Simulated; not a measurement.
**A bilayer of two BiTeBr sheets, the upper one turned by 180 degrees about the normal: a line through a two-coordinate scan**

Program: an electronic-structure code. Level of theory: DFT PBE+D3(BJ), scalar-relativistic, plane waves, PAW. These are calculated values, not measurements.

### Step 1. The system as given

It takes space group P1 (No. 1, triclinic). Conventional cell: a = 4.272 Å, b = 4.272 Å, c = 24.717 Å, α = 90.00°, β = 90.00°, γ = 120.00°. Br (site symmetry 1) is surrounded by 3 Bi at 3.08 Å. Around Bi (site symmetry 1) lie 3 Te at 3.04 Å and 3 Br at 3.08 Å. Te (site symmetry 1) is surrounded by 3 Bi at 3.04 Å.

As a file:

```xyz
6
Lattice="4.2723 0.0000 0.0000 -2.1362 3.7000 0.0000 0.0000 0.0000 24.7172" Properties=species:S:1:pos:R:3 pbc="T T T"
Br    2.1362    1.2333    4.5000
Bi    0.0000    0.0000    6.3362
Te    0.0000    2.4666    8.1086
Br   -0.4747    3.2888   11.7186
Bi    1.6615    4.5222   13.5548
Te    1.6615    2.0555   15.3272
```

This is the start of the line's first point, built on a substrate relaxed beforehand with the same method.

### Step 2. What is varied

Atoms count from 1 in the order of the input.

The upper layer of a bilayer is slid over the lower one; relaxed at each slide: nothing; the origin of the map has Br4 above Te3; the distance between the facing planes is held at 3.61 Å.

The axes are (1) slide of the upper layer along the first cell vector, from Br4 above Te3: 9 values from 0.000 to 0.889, periodic; (2) slide of the upper layer along the second cell vector, from Br4 above Te3: 9 values from 0.000 to 0.889, periodic.

Nothing else is relaxed. Points are written as (first, second).

The two vectors of the plane (Å): (4.272, 0.000, 0.000); (-2.136, 3.700, 0.000).

### Step 3. Point (0/9, 2/9) of the map's two axes

The cell repeats along c, and a dipole correction in the vacuum removes the field between the copies.

Input file input.yaml:

```yaml
crystal:
  lattice:
    - [4.2723398226, 0.0, 0.0]
    - [-2.1361699113, 3.69995482, 0.0]
    - [0.0, 0.0, 24.7172374712]
  atoms:
    - { symbol: Br, position: [0.6666666667, 0.3333333333, 0.1820591806] }
    - { symbol: Bi, position: [0.0, 0.0, 0.2563486737] }
    - { symbol: Te, position: [0.3333333333, 0.6666666667, 0.3280552183] }
    - { symbol: Br, position: [0.3333333333, 0.8888888889, 0.4741071388] }
    - { symbol: Bi, position: [1.0, 1.2222222222, 0.5483966319] }
    - { symbol: Te, position: [0.6666666667, 0.5555555556, 0.6201031765] }
basis:
  ecutwfc: 420
kpoints:
  mp_grid: { grid: [6, 6, 1] }
hamiltonian:
  xc: pbe
  dispersion: d3bj
scf:
  occupations: { method: gaussian, width: 0.05 }
output:
  forces: true
  eigenvalues: true
efield:
  axis: 3
  dipole_correction: true
  ramp_width: 0.04
```

On the command line:

```
> dft run input.yaml --threads 1 --pin off --max-ram 3072MiB --backend cpu --events-out ev --progress --plain --runs-dir out
```

**Question.** How long does this run take on 1 thread of Arm Neoverse V2, shared host, and how much memory does it need?

About 31 s, with a peak of 0.64 GiB.
